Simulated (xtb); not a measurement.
# GFN2-xTB run of C2H4AlBrO (SMILES [Br][Al]1[CH2]O[CH2]1)

What is the vertical singlet–triplet gap of C2H4AlBrO at GFN2-xTB? 

The calculation is run with xtb 6.7.1.

19 further runs of the same task are left out: 19 set aside as unsound or not needed.

## Step 1: The system as given

C2H4AlBrO: 9 atoms, total charge 0, spin state singlet. As SMILES, `[Br][Al]1[CH2]O[CH2]1`. Geometry: relaxed at PBE0-D4/def2-TZVP.

Bond lengths: Br1–Al2 2.254 Å, Al2–C3 1.956 Å, C3–O4 1.441 Å, Al2–C5 1.956 Å, O4–C5 1.441 Å, C3–H6 1.095 Å, C3–H7 1.095 Å, C5–H8 1.095 Å, C5–H9 1.095 Å. Some angles: Br1–Al2–C3 142.4°, Br1–Al2–C5 142.4°, C3–Al2–C5 75.2°, Al2–C3–O4 86.5°, C3–O4–C5 111.8°, Al2–C5–O4 86.5°, Al2–C3–H6 119.5°, Al2–C3–H7 119.4°, O4–C3–H6 110.4°, O4–C3–H7 110.5°.

## Step 2: Energy and gradient at GFN2-xTB

File coord:

```
$coord
     -4.787810109352     -1.253266365852     -4.063478085783  br
     -1.595495767022     -0.425944268491     -1.366271988104  al
      1.743461322580      1.146874785035     -1.174275813842  c
      1.745917966542      0.433314200377      1.453010417225  o
     -0.543296260830     -0.865494565079      2.149374494149  c
      3.338390171764      0.273254397621     -2.162224631797  h
      1.913158728571      3.200629137279     -1.366083015492  h
     -0.112249731803     -2.763535484653      2.853108502960  h
     -1.534457613196      0.166673844192      3.644525803953  h
$end
```

The run is started by

```sh
xtb coord --json --grad -u 0 | tee out.txt
```

What it wrote:

```text
* xtb version 6.7.1
[...]
          :  # basis functions                  36          :
[...]
          :  # electrons                        28          :
[...]
          :  Hamiltonian                  GFN2-xTB          :
[...]
          :  net charge                          0          :
          :  unpaired electrons                  0          :
[...]
   *** convergence criteria satisfied after 16 iterations ***
[...]
         ::                     SUMMARY                     ::
         :::::::::::::::::::::::::::::::::::::::::::::::::::::
         :: total energy             -15.534944225233 Eh    ::
         :: gradient norm              0.026615803141 Eh/a0 ::
         :: HOMO-LUMO gap              3.655145139904 eV    ::
         ::.................................................::
         :: SCC energy               -15.646724075021 Eh    ::
         :: -> isotropic ES            0.044984963164 Eh    ::
         :: -> anisotropic ES          0.000429005726 Eh    ::
         :: -> anisotropic XC         -0.008378587145 Eh    ::
         :: -> dispersion             -0.004920291753 Eh    ::
         :: repulsion energy           0.111779849788 Eh    ::
         :: add. restraining           0.000000000000 Eh    ::
         :: total charge               0.000000000000 e     ::
         :::::::::::::::::::::::::::::::::::::::::::::::::::::
[...]
        14        2.0000           -0.4009966             -10.9117 (HOMO)
        15                         -0.2666724              -7.2565 (LUMO)
[...]
     #   Z          covCN         q      C6AA      α(0)
     1  35 br       0.793    -0.180   189.642    22.202
     2  13 al       2.827     0.387    93.040    19.661
     3   6 c        3.555    -0.039    22.253     6.888
     4   8 o        2.046    -0.322    19.353     5.941
     5   6 c        3.555    -0.039    22.253     6.888
     6   1 h        0.924     0.049     2.339     2.392
     7   1 h        0.924     0.048     2.339     2.392
     8   1 h        0.924     0.049     2.339     2.392
     9   1 h        0.924     0.048     2.339     2.392
[...]
molecular dipole:
                 x           y           z       tot (Debye)
 q only:       -0.188      -0.047      -0.157
   full:        0.562       0.147       0.476       1.909
molecular quadrupole (traceless):
[...]
          | TOTAL ENERGY              -15.534944225233 Eh   |
          | GRADIENT NORM               0.026615803141 Eh/α |
          | HOMO-LUMO GAP               3.655145139904 eV   |
           -------------------------------------------------
[...]
```

Standard error:

```text
normal termination of xtb
```

Run time: 0.055 s. Hardware: 1 thread of Intel Xeon Platinum 8488C (Sapphire Rapids), shared host.

## Step 3: The triplet at the same level

File mol.coord:

```
$coord
     -4.787810109352     -1.253266365852     -4.063478085783  br
     -1.595495767022     -0.425944268491     -1.366271988104  al
      1.743461322580      1.146874785035     -1.174275813842  c
      1.745917966542      0.433314200377      1.453010417225  o
     -0.543296260830     -0.865494565079      2.149374494149  c
      3.338390171764      0.273254397621     -2.162224631797  h
      1.913158728571      3.200629137279     -1.366083015492  h
     -0.112249731803     -2.763535484653      2.853108502960  h
     -1.534457613196      0.166673844192      3.644525803953  h
$end
```

The run is started by

```sh
xtb mol.coord --chrg 0 --uhf 2 --json --grad > out.txt
```

What it wrote:

```text
* xtb version 6.7.1
[...]
          :  # basis functions                  36          :
[...]
          :  # electrons                        28          :
[...]
          :  Hamiltonian                  GFN2-xTB          :
[...]
          :  net charge                          0          :
          :  unpaired electrons                  2          :
[...]
   *** convergence criteria satisfied after 22 iterations ***
[...]
         ::                     SUMMARY                     ::
         :::::::::::::::::::::::::::::::::::::::::::::::::::::
         :: total energy             -15.392535335883 Eh    ::
         :: gradient norm              0.071380563448 Eh/a0 ::
         :: HOMO-LUMO gap              1.493994021805 eV    ::
         ::.................................................::
         :: SCC energy               -15.504315185671 Eh    ::
         :: -> isotropic ES            0.029520657363 Eh    ::
         :: -> anisotropic ES         -0.001032134575 Eh    ::
         :: -> anisotropic XC         -0.005133457851 Eh    ::
         :: -> dispersion             -0.004842163636 Eh    ::
         :: repulsion energy           0.111779849788 Eh    ::
         :: add. restraining           0.000000000000 Eh    ::
         :: total charge               0.000000000096 e     ::
         :::::::::::::::::::::::::::::::::::::::::::::::::::::
[...]
        15        1.0000           -0.2725807              -7.4173 (HOMO)
        16                         -0.2176774              -5.9233 (LUMO)
[...]
     #   Z          covCN         q      C6AA      α(0)
     1  35 br       0.793    -0.221   190.798    22.270
     2  13 al       2.827     0.311    94.728    19.839
     3   6 c        3.555    -0.008    21.676     6.798
     4   8 o        2.046    -0.305    19.044     5.894
     5   6 c        3.555    -0.008    21.676     6.798
     6   1 h        0.924     0.058     2.228     2.334
     7   1 h        0.924     0.058     2.226     2.333
     8   1 h        0.924     0.058     2.228     2.334
     9   1 h        0.924     0.058     2.225     2.333
[...]
molecular dipole:
                 x           y           z       tot (Debye)
 q only:        0.228       0.061       0.194
   full:        1.015       0.265       0.859       3.445
molecular quadrupole (traceless):
[...]
          | TOTAL ENERGY              -15.392535335883 Eh   |
          | GRADIENT NORM               0.071380563448 Eh/α |
          | HOMO-LUMO GAP               1.493994021805 eV   |
           -------------------------------------------------
[...]
```

Standard error:

```text
normal termination of xtb
```

Run time: 0.072 s. Hardware: 1 thread of Intel Xeon Platinum 8488C (Sapphire Rapids), shared host.

## Step 4: What came out

At GFN2-xTB:

```
                                        quantity          value
                           singlet: total energy   -15.53494 Eh
                          singlet: dipole moment         1.91 D
                            singlet: HOMO energy      -10.91 eV
                            singlet: LUMO energy       -7.26 eV
                          singlet: HOMO–LUMO gap        3.66 eV
                      singlet: dispersion energy  -12.92 kJ/mol
               singlet: largest force on an atom     1.009 eV/Å
         singlet: mean polarisability (D4 model)     71.1 bohr³
                           triplet: total energy   -15.39254 Eh
                          triplet: dipole moment         3.44 D
            triplet: HOMO energy (partly filled)       -7.42 eV
                            triplet: LUMO energy       -5.92 eV
                      triplet: dispersion energy  -12.71 kJ/mol
               triplet: largest force on an atom     1.909 eV/Å
         triplet: mean polarisability (D4 model)     70.9 bohr³
vertical energy of the triplet above the singlet       3.875 eV
```

What this shows: The method runs without spin polarisation, so open shells lack the exchange term that lowers high spin: such gaps come out too high and can have the wrong sign. The largest force (singlet) is 1.01 eV/Å: the shape isn't a stationary point for this species at this level. At this shape the triplet lies 3.88 eV (374 kJ/mol) above the singlet. Mulliken charges (singlet) run from -0.32 on O4 to +0.39 on Al2.
